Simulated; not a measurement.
# Si63Te defect cell: levels of theory

The task, for Si63Te defect cell: compare levels of theory.

Computed with an electronic-structure code (DFT LDA, scalar-relativistic, plane waves, PAW, and further levels as typed in the inputs, unless a step's input says otherwise).

## Step 1: The starting structure

The structure is triclinic, space group P1 (No. 1). Conventional cell: a = 10.804 Å, b = 10.804 Å, c = 10.804 Å, α = 90.00°, β = 90.00°, γ = 90.00°. Around Te (site symmetry 1) lie 4 Si at 2.29 to 2.43 Å. Around Si (site symmetry 1) lie 4 Si at 2.33 to 2.35 Å. Si (site symmetry 1) is surrounded by 4 Si at 2.25 to 2.38 Å. Around Si (site symmetry 1) lie 4 Si at 2.33 to 2.38 Å. Si (site symmetry 1) has 1 Te at 2.32 Å and 3 Si at 2.33 to 2.38 Å as nearest neighbours. Si (site symmetry 1) is surrounded by 4 Si at 2.33 to 2.41 Å. Around Si (site symmetry 1) lie 4 Si at 2.29 to 2.36 Å. Around Si (site symmetry 1) lie 4 Si at 2.29 to 2.37 Å. Only part of the 64 independent sites is listed.

The input asks for a charge of +2 e on the cell.

As a file:

```cif
data_structure
_symmetry_space_group_name_H-M 'P1'
_symmetry_Int_Tables_number 1
_cell_length_a 10.8040
_cell_length_b 10.8040
_cell_length_c 10.8040
_cell_angle_alpha 90.000
_cell_angle_beta 90.000
_cell_angle_gamma 90.000
_cell_volume 1261.11
loop_
_atom_site_label
_atom_site_type_symbol
_atom_site_symmetry_multiplicity
_atom_site_Wyckoff_symbol
_atom_site_fract_x
_atom_site_fract_y
_atom_site_fract_z
_atom_site_occupancy
Te1 Te 1 a 0.00469 0.99871 0.00009 1
Si1 Si 1 a 0.00113 0.24781 0.25001 1
Si2 Si 1 a 0.25000 0.99513 0.25283 1
Si3 Si 1 a 0.25167 0.24826 0.99952 1
Si4 Si 1 a 0.12640 0.12427 0.12433 1
Si5 Si 1 a 0.12096 0.37654 0.37534 1
Si6 Si 1 a 0.37576 0.12076 0.37958 1
Si7 Si 1 a 0.37543 0.37393 0.13063 1
Si8 Si 1 a 0.99987 0.99597 0.49887 1
Si9 Si 1 a 0.99365 0.25291 0.74884 1
Si10 Si 1 a 0.24794 0.00298 0.74542 1
Si11 Si 1 a 0.25149 0.24427 0.49816 1
Si12 Si 1 a 0.12166 0.12906 0.62990 1
Si13 Si 1 a 0.12409 0.37733 0.87450 1
Si14 Si 1 a 0.37658 0.12291 0.87026 1
Si15 Si 1 a 0.36999 0.37606 0.63124 1
Si16 Si 1 a 0.00075 0.49854 0.00531 1
Si17 Si 1 a 0.00066 0.75028 0.25070 1
Si18 Si 1 a 0.24963 0.49914 0.24602 1
Si19 Si 1 a 0.25139 0.74974 0.00331 1
Si20 Si 1 a 0.12398 0.61971 0.12472 1
Si21 Si 1 a 0.12972 0.87394 0.37253 1
Si22 Si 1 a 0.37169 0.62208 0.37417 1
Si23 Si 1 a 0.37172 0.87916 0.12422 1
Si24 Si 1 a 0.00030 0.50399 0.50417 1
Si25 Si 1 a 0.99941 0.75092 0.75204 1
Si26 Si 1 a 0.24946 0.49506 0.75182 1
Si27 Si 1 a 0.25248 0.75115 0.49744 1
Si28 Si 1 a 0.12446 0.62336 0.62417 1
Si29 Si 1 a 0.12860 0.87925 0.87686 1
Si30 Si 1 a 0.37652 0.62688 0.87497 1
Si31 Si 1 a 0.37479 0.87313 0.62484 1
Si32 Si 1 a 0.50628 0.00241 0.99905 1
Si33 Si 1 a 0.49869 0.24760 0.25104 1
Si34 Si 1 a 0.75109 0.99599 0.25135 1
Si35 Si 1 a 0.74842 0.25396 0.00044 1
Si36 Si 1 a 0.62977 0.12373 0.12420 1
Si37 Si 1 a 0.62583 0.37793 0.37657 1
Si38 Si 1 a 0.87157 0.12551 0.37506 1
Si39 Si 1 a 0.87381 0.37320 0.12985 1
Si40 Si 1 a 0.49892 0.99765 0.50177 1
Si41 Si 1 a 0.50036 0.24979 0.75217 1
Si42 Si 1 a 0.75136 0.00101 0.75268 1
Si43 Si 1 a 0.75079 0.24829 0.49899 1
Si44 Si 1 a 0.62355 0.12558 0.62201 1
Si45 Si 1 a 0.61991 0.37524 0.87129 1
Si46 Si 1 a 0.86958 0.12604 0.87303 1
Si47 Si 1 a 0.87638 0.37353 0.62188 1
Si48 Si 1 a 0.49655 0.49857 0.99924 1
Si49 Si 1 a 0.49771 0.74922 0.24573 1
Si50 Si 1 a 0.75004 0.49502 0.24946 1
Si51 Si 1 a 0.75194 0.75303 0.00476 1
Si52 Si 1 a 0.62068 0.62711 0.12835 1
Si53 Si 1 a 0.62772 0.87242 0.37614 1
Si54 Si 1 a 0.88016 0.62084 0.37632 1
Si55 Si 1 a 0.87809 0.87307 0.12662 1
Si56 Si 1 a 0.49703 0.49774 0.49773 1
Si57 Si 1 a 0.50053 0.74975 0.75265 1
Si58 Si 1 a 0.74739 0.49964 0.75267 1
Si59 Si 1 a 0.75156 0.74632 0.50185 1
Si60 Si 1 a 0.62367 0.62607 0.62583 1
Si61 Si 1 a 0.62839 0.87532 0.86985 1
Si62 Si 1 a 0.87120 0.62703 0.87428 1
Si63 Si 1 a 0.87816 0.87576 0.62292 1
```

## Step 2: Relaxing the atoms: Si63Te defect cell, no spin, charge +2

The input, input.yaml:

```yaml
crystal:
  lattice:
    - [10.804, 0.0, 0.0]
    - [0.0, 10.804, 0.0]
    - [0.0, 0.0, 10.804]
  atoms:
    - { symbol: Te, position: [0.0046941662, -0.0012937913, 9.11334e-05] }
    - { symbol: Si, position: [0.0011315706, 0.2478093585, 0.2500057356] }
    - { symbol: Si, position: [0.2499975276, -0.0048724296, 0.2528257812] }
    - { symbol: Si, position: [0.2516674339, 0.2482633405, -0.0004763465] }
    - { symbol: Si, position: [0.1264030897, 0.1242742787, 0.1243259467] }
    - { symbol: Si, position: [0.1209647128, 0.3765399305, 0.3753439862] }
    - { symbol: Si, position: [0.3757621064, 0.120761224, 0.3795835793] }
    - { symbol: Si, position: [0.3754285511, 0.3739250094, 0.130634225] }
    - { symbol: Si, position: [-0.0001260256, -0.0040281711, 0.4988747838] }
    - { symbol: Si, position: [-0.0063540775, 0.2529139112, 0.7488435552] }
    - { symbol: Si, position: [0.247938115, 0.0029779807, 0.7454153769] }
    - { symbol: Si, position: [0.2514867531, 0.2442676375, 0.4981613495] }
    - { symbol: Si, position: [0.1216561833, 0.1290595399, 0.6299041861] }
    - { symbol: Si, position: [0.1240853006, 0.3773345055, 0.8745002229] }
    - { symbol: Si, position: [0.3765773655, 0.1229095598, 0.8702563702] }
    - { symbol: Si, position: [0.369993247, 0.3760638334, 0.6312410081] }
    - { symbol: Si, position: [0.0007480886, 0.4985433045, 0.0053091971] }
    - { symbol: Si, position: [0.0006589277, 0.7502816568, 0.2507013451] }
    - { symbol: Si, position: [0.2496324217, 0.4991406618, 0.2460154661] }
    - { symbol: Si, position: [0.2513928845, 0.7497368323, 0.0033129006] }
    - { symbol: Si, position: [0.1239758836, 0.6197064887, 0.1247234062] }
    - { symbol: Si, position: [0.1297191891, 0.8739353301, 0.3725290905] }
    - { symbol: Si, position: [0.3716856944, 0.6220843665, 0.3741664372] }
    - { symbol: Si, position: [0.3717234855, 0.8791585684, 0.1242151928] }
    - { symbol: Si, position: [0.0003016893, 0.5039936307, 0.5041743387] }
    - { symbol: Si, position: [-0.0005907061, 0.7509218092, 0.7520409846] }
    - { symbol: Si, position: [0.2494644887, 0.495062904, 0.7518179536] }
    - { symbol: Si, position: [0.2524833922, 0.7511537466, 0.497435548] }
    - { symbol: Si, position: [0.1244556813, 0.6233595803, 0.624167777] }
    - { symbol: Si, position: [0.1286011251, 0.8792472593, 0.8768588065] }
    - { symbol: Si, position: [0.3765237277, 0.6268788291, 0.8749660065] }
    - { symbol: Si, position: [0.3747899015, 0.8731294562, 0.6248448701] }
    - { symbol: Si, position: [0.5062753063, 0.0024131044, -0.0009499732] }
    - { symbol: Si, position: [0.498689578, 0.247599528, 0.2510395326] }
    - { symbol: Si, position: [0.7510872243, -0.0040071871, 0.2513504309] }
    - { symbol: Si, position: [0.7484187182, 0.253961647, 0.0004355164] }
    - { symbol: Si, position: [0.6297697058, 0.1237278967, 0.124200341] }
    - { symbol: Si, position: [0.6258324926, 0.3779321038, 0.3765713138] }
    - { symbol: Si, position: [0.8715748132, 0.1255078694, 0.3750617681] }
    - { symbol: Si, position: [0.8738085841, 0.373200374, 0.129852584] }
    - { symbol: Si, position: [0.4989159946, -0.0023489151, 0.5017691026] }
    - { symbol: Si, position: [0.5003627073, 0.2497894839, 0.7521694793] }
    - { symbol: Si, position: [0.7513567903, 0.0010057109, 0.7526773431] }
    - { symbol: Si, position: [0.7507875873, 0.2482869624, 0.4989940331] }
    - { symbol: Si, position: [0.6235533904, 0.1255823456, 0.6220067061] }
    - { symbol: Si, position: [0.6199118124, 0.3752447841, 0.8712888174] }
    - { symbol: Si, position: [0.8695798461, 0.126036646, 0.8730255835] }
    - { symbol: Si, position: [0.8763776159, 0.3735259522, 0.6218845917] }
    - { symbol: Si, position: [0.4965470635, 0.4985701762, -0.0007591155] }
    - { symbol: Si, position: [0.4977134577, 0.7492194338, 0.2457346289] }
    - { symbol: Si, position: [0.7500402322, 0.495019487, 0.2494617096] }
    - { symbol: Si, position: [0.751936211, 0.7530320404, 0.0047604042] }
    - { symbol: Si, position: [0.6206785793, 0.6271067897, 0.1283495433] }
    - { symbol: Si, position: [0.627722761, 0.8724195007, 0.3761434566] }
    - { symbol: Si, position: [0.8801649084, 0.6208424464, 0.3763226704] }
    - { symbol: Si, position: [0.8780885519, 0.8730657413, 0.1266187624] }
    - { symbol: Si, position: [0.4970263999, 0.4977447003, 0.497731173] }
    - { symbol: Si, position: [0.5005339903, 0.7497473678, 0.7526493388] }
    - { symbol: Si, position: [0.7473890806, 0.4996354804, 0.7526686684] }
    - { symbol: Si, position: [0.7515571376, 0.746321803, 0.5018471039] }
    - { symbol: Si, position: [0.6236715535, 0.6260701218, 0.6258349141] }
    - { symbol: Si, position: [0.6283857429, 0.8753236577, 0.8698524457] }
    - { symbol: Si, position: [0.8711962429, 0.6270302325, 0.8742827203] }
    - { symbol: Si, position: [0.8781598826, 0.8757592711, 0.6229200322] }
total_charge: 2
scf:
  occupations: { method: gaussian, width: 0.02 }
output:
  forces: true
  stress: false
  eigenvalues: true
hamiltonian:
  xc: lda
relax:
  f_tol: 0.01
  max_steps: 100
kpoints:
  mp_grid: { grid: [2, 2, 2], shift: [0.5, 0.5, 0.5] }
```

On the command line:

```console
dft run input.yaml --threads 8 --pin off --max-ram 16384MiB --backend cpu --events-out ev --progress --plain --runs-dir out
```

The log of the run, shortened:

```text
Warning: RAYON_NUM_THREADS=8 ignored (pool sized by the plan → 8); use --threads N
[...]
Pseudopotentials: kind: paw
Pseudopotential: Te, paw, valence charge 16, recommended cutoff 420 eV (normal), Te.paw
Pseudopotential: Si, paw, valence charge 4, recommended cutoff 420 eV (normal), Si.paw
Functional definition: SPW92
[...]
Crystal: 64 atoms, lattice volume = 1261.112 Å³
Basis set: ecut = 420 eV, 24573 PW (Γ)
Bands: 197, of which v1, the nominal top of the filled ones, is band 133 counted from 1 (132 counted from 0)
Symmetry: 1 space group operations
Space group: P1 (ITA 1), of the structure as read, at distance tolerance 1.1e-4 Å
k-points: 4 of 8 (time reversal used)
[...]
SCF iter   1: F=—  HF=-45181.662360 eV  |F-HF|=—  |Δ(HF+E_count)|=         —  Δρ=5.55e-3  dr2=7.86e-1  ethr=1.77e-3  ⟨swp⟩=6.8  Hψ=3874  notcnv=0  defer=93
[...]
relax step   1: F+E_penalty+E_count = -45181.42778045 eV  Δ(F+E_penalty+E_count) = +0.000e0 eV  max|allowed force component| = 2.907e0 eV/Å  Δτ_max = 0.0000 Å  (6 SCF iters, dr2 threshold 2.50e-6 eV, accepted)
[...]
relax step   4: F+E_penalty+E_count = -45184.04896033 eV  Δ(F+E_penalty+E_count) = -4.180e-3 eV  max|allowed force component| = 2.052e-3 eV/Å  Δτ_max = 0.0174 Å  (5 SCF iters, dr2 threshold 2.41e-7 eV, accepted)
[...]
relax step   5: F+E_penalty+E_count = -45184.04896036 eV  Δ(F+E_penalty+E_count) = -3.059e-8 eV  max|allowed force component| = 2.047e-3 eV/Å  Δτ_max = 0.0000 Å  (2 SCF iters, accepted)
[...]
    - { symbol: Si, position: [0.6237527480194299, 0.37564154341573025, 0.8742722055829778] }
    - { symbol: Si, position: [0.86104099904462, 0.13834161699446043, 0.8614924380517754] }
    - { symbol: Si, position: [0.8738290628422162, 0.37561465725721405, 0.6242097604373836] }
    - { symbol: Si, position: [0.49991054526015194, 0.4994912757861116, 0.00037032950539164246] }
    - { symbol: Si, position: [0.49972320803540915, 0.7489942049470116, 0.25084287897106355] }
    - { symbol: Si, position: [0.7494201471789509, 0.49930420198429665, 0.25083538938001865] }
    - { symbol: Si, position: [0.7464963503620138, 0.7460439273727624, -0.0025129918687436348] }
    - { symbol: Si, position: [0.6237705219354795, 0.6233531215119925, 0.1264390858594376] }
    - { symbol: Si, position: [0.6237391975800456, 0.8734180286044919, 0.37650362789672687] }
    - { symbol: Si, position: [0.873824766521091, 0.6233036930608473, 0.3765283726830444] }
    - { symbol: Si, position: [0.8609825480081932, 0.8605518389069436, 0.1392845902906206] }
    - { symbol: Si, position: [0.499902409849214, 0.4995038692391497, 0.5003482554838764] }
    - { symbol: Si, position: [0.5000714734577406, 0.7490052557256367, 0.749885009633797] }
    - { symbol: Si, position: [0.7493843233375506, 0.49966273972766456, 0.7498222217958304] }
    - { symbol: Si, position: [0.7494040837115072, 0.7489964061568697, 0.5005139214487342] }
    - { symbol: Si, position: [0.6246605654415721, 0.6243024673755336, 0.6251245655838168] }
    - { symbol: Si, position: [0.6233148499365433, 0.8745242941271967, 0.8753832718530244] }
    - { symbol: Si, position: [0.8749408169687392, 0.6228405449742301, 0.8753630853963821] }
    - { symbol: Si, position: [0.8749405008579958, 0.8745171644289143, 0.6237244670201484] }
```

Wall time 3.9 min (8 threads of Arm Neoverse N1, shared host); peak memory 4.3 GiB.

Relaxation path:

| step | E - E(step 1) (eV/cell) | largest force component (eV/Å) |
| --- | --- | --- |
| 1 | 0.0000 | 2.9074 |
| 2 | -2.3557 | 0.6794 |
| 3 | -2.6170 | 0.0621 |
| 4 | -2.6212 | 0.0021 |
| 5 | -2.6212 | 0.0020 |

Step 1 is the start.

## Step 3: Relaxing the atoms: PBE

Against the reference cell of the series, the lattice is replaced; atoms are rattled by 0.03 Å.

The input, input.yaml:

```yaml
crystal:
  lattice:
    - [10.9394, 0.0, 0.0]
    - [0.0, 10.9394, 0.0]
    - [0.0, 0.0, 10.9394]
  atoms:
    - { symbol: Te, position: [0.0046360652, -0.0012777777, 9.00054e-05] }
    - { symbol: Si, position: [0.0011175648, 0.2478364727, 0.2500056646] }
    - { symbol: Si, position: [0.2499975582, -0.0048121222, 0.2527908057] }
    - { symbol: Si, position: [0.2516467956, 0.2482848356, -0.0004704506] }
    - { symbol: Si, position: [0.1263857233, 0.1242832612, 0.1243342896] }
    - { symbol: Si, position: [0.1210146587, 0.3765208704, 0.3753397286] }
    - { symbol: Si, position: [0.3757526736, 0.1208136885, 0.3795268471] }
    - { symbol: Si, position: [0.3754232468, 0.3739383149, 0.1305644886] }
    - { symbol: Si, position: [-0.0001244658, -0.0039783133, 0.4988887109] }
    - { symbol: Si, position: [-0.0062754313, 0.2528778449, 0.7488578688] }
    - { symbol: Si, position: [0.2479636355, 0.0029411214, 0.7454721221] }
    - { symbol: Si, position: [0.2514683512, 0.2443385886, 0.498184107] }
    - { symbol: Si, position: [0.1216975707, 0.1290092938, 0.6298434856] }
    - { symbol: Si, position: [0.1240966221, 0.3773056107, 0.8745064088] }
    - { symbol: Si, position: [0.376557842, 0.1229354338, 0.8703150835] }
    - { symbol: Si, position: [0.3700552169, 0.376050666, 0.6311637614] }
    - { symbol: Si, position: [0.0007388293, 0.4985613344, 0.0052434837] }
    - { symbol: Si, position: [0.000650772, 0.7502781706, 0.2506926643] }
    - { symbol: Si, position: [0.2496369713, 0.499151298, 0.2460647838] }
    - { symbol: Si, position: [0.2513756443, 0.7497400896, 0.0032718959] }
    - { symbol: Si, position: [0.1239885593, 0.6197720079, 0.1247268297] }
    - { symbol: Si, position: [0.1296607784, 0.8739485078, 0.3725596737] }
    - { symbol: Si, position: [0.3717267165, 0.6221204541, 0.3741767545] }
    - { symbol: Si, position: [0.3717640398, 0.8791070967, 0.1242249066] }
    - { symbol: Si, position: [0.0002979552, 0.5039442004, 0.5041226718] }
    - { symbol: Si, position: [-0.0005833948, 0.7509103997, 0.7520157228] }
    - { symbol: Si, position: [0.2494711169, 0.4951240118, 0.7517954523] }
    - { symbol: Si, position: [0.2524526545, 0.7511394664, 0.4974672889] }
    - { symbol: Si, position: [0.1244624185, 0.6233798842, 0.6241780777] }
    - { symbol: Si, position: [0.128556553, 0.8791946897, 0.8768357996] }
    - { symbol: Si, position: [0.3765048681, 0.6268555743, 0.8749664273] }
    - { symbol: Si, position: [0.374792502, 0.8731526084, 0.6248467902] }
    - { symbol: Si, position: [0.5061976351, 0.0023832367, -0.0009382151] }
    - { symbol: Si, position: [0.4987057974, 0.2476292393, 0.251026666] }
    - { symbol: Si, position: [0.7510737674, -0.0039575891, 0.2513337163] }
    - { symbol: Si, position: [0.7484382902, 0.2539126126, 0.0004301259] }
    - { symbol: Si, position: [0.6297106698, 0.1237436419, 0.1242102386] }
    - { symbol: Si, position: [0.6258221887, 0.3778958123, 0.3765518652] }
    - { symbol: Si, position: [0.8716172077, 0.1255015834, 0.3750610035] }
    - { symbol: Si, position: [0.8738233305, 0.3732226485, 0.1297925222] }
    - { symbol: Si, position: [0.4989294116, -0.002319842, 0.501747206] }
    - { symbol: Si, position: [0.5003582179, 0.2497920895, 0.752142627] }
    - { symbol: Si, position: [0.7513399969, 0.0009932629, 0.7526442048] }
    - { symbol: Si, position: [0.7507778391, 0.2483081651, 0.4990064842] }
    - { symbol: Si, position: [0.6235712955, 0.1255751377, 0.622043755] }
    - { symbol: Si, position: [0.6199747903, 0.3752417544, 0.8713347518] }
    - { symbol: Si, position: [0.8696469328, 0.1260238152, 0.8730500214] }
    - { symbol: Si, position: [0.8763605648, 0.3735441969, 0.6219231519] }
    - { symbol: Si, position: [0.4965898015, 0.4985878735, -0.0007497197] }
    - { symbol: Si, position: [0.4977417589, 0.7492290951, 0.2457874226] }
    - { symbol: Si, position: [0.7500397342, 0.4950811322, 0.2494683722] }
    - { symbol: Si, position: [0.7519122459, 0.752994512, 0.0047014834] }
    - { symbol: Si, position: [0.6207320667, 0.6270807134, 0.1283080851] }
    - { symbol: Si, position: [0.6276890606, 0.8724514403, 0.3761293037] }
    - { symbol: Si, position: [0.8801009809, 0.6208939056, 0.3763062993] }
    - { symbol: Si, position: [0.878050324, 0.8730896822, 0.1265987265] }
    - { symbol: Si, position: [0.497063205, 0.4977726148, 0.4977592549] }
    - { symbol: Si, position: [0.5005273809, 0.7497504947, 0.7526165472] }
    - { symbol: Si, position: [0.7474213967, 0.4996399922, 0.7526356376] }
    - { symbol: Si, position: [0.7515378645, 0.7463673291, 0.5018242418] }
    - { symbol: Si, position: [0.623687996, 0.6260568766, 0.6258245802] }
    - { symbol: Si, position: [0.6283438366, 0.8753196517, 0.8699161585] }
    - { symbol: Si, position: [0.8712433231, 0.6270051037, 0.8742915983] }
    - { symbol: Si, position: [0.8781207719, 0.8757498734, 0.6229457765] }
total_charge: 2
scf:
  occupations: { method: gaussian, width: 0.02 }
output:
  forces: true
  stress: false
  eigenvalues: true
hamiltonian:
  xc: pbe
relax:
  f_tol: 0.01
  max_steps: 100
kpoints:
  mp_grid: { grid: [2, 2, 2], shift: [0.5, 0.5, 0.5] }
```

On the command line:

```console
dft run input.yaml --threads 8 --pin off --max-ram 16384MiB --backend cpu --events-out ev --progress --plain --runs-dir out
```

The log of the run, shortened:

```text
Warning: RAYON_NUM_THREADS=8 ignored (pool sized by the plan → 8); use --threads N
[...]
[... 3 set-up lines as earlier in the session ...]
Functional definition: PBE
[...]
Crystal: 64 atoms, lattice volume = 1309.123 Å³
Basis set: ecut = 420 eV, 25677 PW (Γ), exchange–correlation on 150×150×150 points (8 copies of the dense FFT grid, shifted against one another)
Bands: 197, of which v1, the nominal top of the filled ones, is band 133 counted from 1 (132 counted from 0)
[... 2 set-up lines as earlier in the session ...]
k-points: 4 of 8 (time reversal used)
[...]
    - { symbol: Si, position: [0.6237035833823199, 0.623296557711895, 0.12642231548458377] }
    - { symbol: Si, position: [0.623694525698608, 0.8734324843283423, 0.3765675472059397] }
    - { symbol: Si, position: [0.8738380511072553, 0.6232922469919747, 0.37655795468013054] }
    - { symbol: Si, position: [0.8608614195883206, 0.8604509410893125, 0.1393937697374634] }
    - { symbol: Si, position: [0.49989742341420473, 0.49950297203440425, 0.500354692161339] }
    - { symbol: Si, position: [0.5001099050332753, 0.7490116917583208, 0.7498645986712239] }
    - { symbol: Si, position: [0.7494141011353004, 0.49970041579466606, 0.7498587542589011] }
    - { symbol: Si, position: [0.7494179538558537, 0.7490117090058679, 0.5005464802295327] }
    - { symbol: Si, position: [0.6246765728419368, 0.6242738058571479, 0.625118539143581] }
    - { symbol: Si, position: [0.6233539895071878, 0.8745366846356166, 0.8753810201087354] }
    - { symbol: Si, position: [0.8749442536201099, 0.6229420168985861, 0.8753763321472492] }
    - { symbol: Si, position: [0.8749466336409307, 0.8745349200182835, 0.6237860578947857] }
```

It took 4.3 min on 8 threads of Arm Neoverse N1, shared host; peak memory 4.6 GiB.

The steps of the relaxation:

| step | energy from step 1 (eV/cell) | largest force component (eV/Å) |
| --- | --- | --- |
| 1 | 0.0000 | 2.8245 |
| 2 | -2.3168 | 0.6795 |
| 3 | -2.5883 | 0.0636 |
| 4 | -2.5928 | 0.0191 |
| 5 | -2.5933 | 0.0007 |

Step 1 is the start.

(Part 1 of 2 ends here.)
